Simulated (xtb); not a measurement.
# CH3GeNO (SMILES N#[C][GeH2][OH]): GFN2-xTB

Wanted: a structure relaxation of CH3GeNO. 

The results are computed with xtb 6.7.1.

5 further runs of the same task are left out: 1 that didn't finish, 4 set aside as unsound or not needed.

**1. The system as given**

The species is CH3GeNO (7 atoms), meant as a singlet with charge 0. As SMILES, `N#[C][GeH2][OH]`. Geometry: a rough force-field guess. This is one conformer, not always the lowest. The run starts from this shape.

Bond lengths: N1–C2 1.204 Å, C2–Ge3 1.909 Å, Ge3–O4 1.865 Å, Ge3–H5 1.523 Å, Ge3–H6 1.569 Å, O4–H7 0.989 Å. Angles: N1–C2–Ge3 178.2°, C2–Ge3–O4 107.6°, C2–Ge3–H5 110.3°, C2–Ge3–H6 108.9°, O4–Ge3–H5 111.1°, O4–Ge3–H6 107.4°, Ge3–O4–H7 100.9°, H5–Ge3–H6 111.4°.

**2. A geometry optimisation at GFN2-xTB**

struc.sdf

```

     RDKit          3D

  7  6  0  0  0  0  0  0  0  0999 V2000
    0.1271   -2.0856    1.9521 N   0  0  0  0  0  0  0  0  0  0  0  0
   -0.0517   -1.1740    1.1866 C   0  0  0  0  0  0  0  0  0  0  0  0
   -0.2880    0.2536   -0.0587 Ge  0  0  0  0  0  4  0  0  0  0  0  0
    1.1781    0.2459   -1.2111 O   0  0  0  0  0  0  0  0  0  0  0  0
   -1.5905    0.0743   -0.8274 H   0  0  0  0  0  0  0  0  0  0  0  0
   -0.2648    1.6157    0.7193 H   0  0  0  0  0  0  0  0  0  0  0  0
    0.9510    1.0021   -1.8064 H   0  0  0  0  0  0  0  0  0  0  0  0
  2  1  3  0
  3  2  1  0
  4  3  1  0
  5  3  1  0
  6  3  1  0
  7  4  1  0
M  END
$$$$
```

Run with:

```sh
xtb struc.sdf --json -c 0 -o | tee run.log
```

The program printed:

```text
* xtb version 6.7.1
[...]
          :  # basis functions                  25          :
[...]
          :  # electrons                        22          :
[...]
          :  Hamiltonian                  GFN2-xTB          :
[...]
          :  net charge                          0          :
          :  unpaired electrons                  0          :
[...]
   *** convergence criteria satisfied after 12 iterations ***
[...]
   *** GEOMETRY OPTIMIZATION CONVERGED AFTER 11 ITERATIONS ***
[...]
   *** convergence criteria satisfied after 3 iterations ***
[...]
         ::                     SUMMARY                     ::
         :::::::::::::::::::::::::::::::::::::::::::::::::::::
         :: total energy             -12.547083464577 Eh    ::
         :: gradient norm              0.000852814067 Eh/a0 ::
         :: HOMO-LUMO gap              4.945051615997 eV    ::
         ::.................................................::
         :: SCC energy               -12.694622884082 Eh    ::
         :: -> isotropic ES            0.023025356085 Eh    ::
         :: -> anisotropic ES          0.001728737420 Eh    ::
         :: -> anisotropic XC          0.016156452789 Eh    ::
         :: -> dispersion             -0.003261932636 Eh    ::
         :: repulsion energy           0.147539419504 Eh    ::
         :: add. restraining           0.000000000000 Eh    ::
         :: total charge               0.000000000000 e     ::
         :::::::::::::::::::::::::::::::::::::::::::::::::::::
[...]
        11        2.0000           -0.4268908             -11.6163 (HOMO)
        12                         -0.2451635              -6.6712 (LUMO)
[...]
     #   Z          covCN         q      C6AA      α(0)
     1   7 N        0.912    -0.180    24.900     7.216
     2   6 C        1.805     0.069    29.447     8.769
     3  32 Ge       3.555     0.227   168.324    23.355
     4   8 O        1.588    -0.431    21.491     6.256
     5   1 H        0.937    -0.000     3.061     2.735
     6   1 H        0.937    -0.000     3.061     2.735
     7   1 H        0.810     0.315     0.676     1.291
[...]
molecular dipole:
                 x           y           z       tot (Debye)
 q only:       -0.370       1.001      -0.680
   full:       -0.398       1.450      -1.102       4.738
molecular quadrupole (traceless):
[...]
          | TOTAL ENERGY              -12.547083464577 Eh   |
          | GRADIENT NORM               0.000852814067 Eh/α |
          | HOMO-LUMO GAP               4.945051615997 eV   |
           -------------------------------------------------
[...]
```

Standard error:

```text
normal termination of xtb
```

It took 0.05 s on 1 thread of AMD EPYC 9R45 (Zen 5), shared host.

The path in brief:

```
step  energy from the first frame kept (eV)
   0                                 0.0000
   1                                -0.3349
   2                                -0.3999
   3                                -0.4275
   4                                -0.4324
   5                                -0.4382
   6                                -0.4398
   7                                -0.4407
   8                                -0.4409
   9                                -0.4410
  10                                -0.4411
```

After the run. Bond lengths: N1–C2 1.144 Å, C2–Ge3 1.915 Å, Ge3–O4 1.730 Å, Ge3–H5 1.505 Å, Ge3–H6 1.505 Å, O4–H7 0.954 Å. Angles: N1–C2–Ge3 177.8°, C2–Ge3–O4 103.1°, C2–Ge3–H5 109.1°, C2–Ge3–H6 109.1°, O4–Ge3–H5 110.9°, O4–Ge3–H6 110.9°, Ge3–O4–H7 119.6°, H5–Ge3–H6 113.3°.

**3. Outcome**

Level: GFN2-xTB.

```
                      quantity         value
       total energy at the end  -12.54708 Eh
                 dipole moment        4.74 D
                   HOMO energy     -11.62 eV
                   LUMO energy      -6.67 eV
                 HOMO–LUMO gap       4.95 eV
             dispersion energy  -8.56 kJ/mol
mean polarisability (D4 model)    52.4 bohr³
```

At the final geometry: Bond lengths: N1–C2 1.144 Å, C2–Ge3 1.915 Å, Ge3–O4 1.730 Å, Ge3–H5 1.505 Å, Ge3–H6 1.505 Å, O4–H7 0.954 Å. Angles: N1–C2–Ge3 177.8°, C2–Ge3–O4 103.1°, C2–Ge3–H5 109.1°, C2–Ge3–H6 109.1°, O4–Ge3–H5 110.9°, O4–Ge3–H6 110.9°, Ge3–O4–H7 119.6°, H5–Ge3–H6 113.3°. The optimisation took 11 steps and changed the energy by -0.441 eV. Mulliken charges run from -0.43 on O4 to +0.32 on H7.
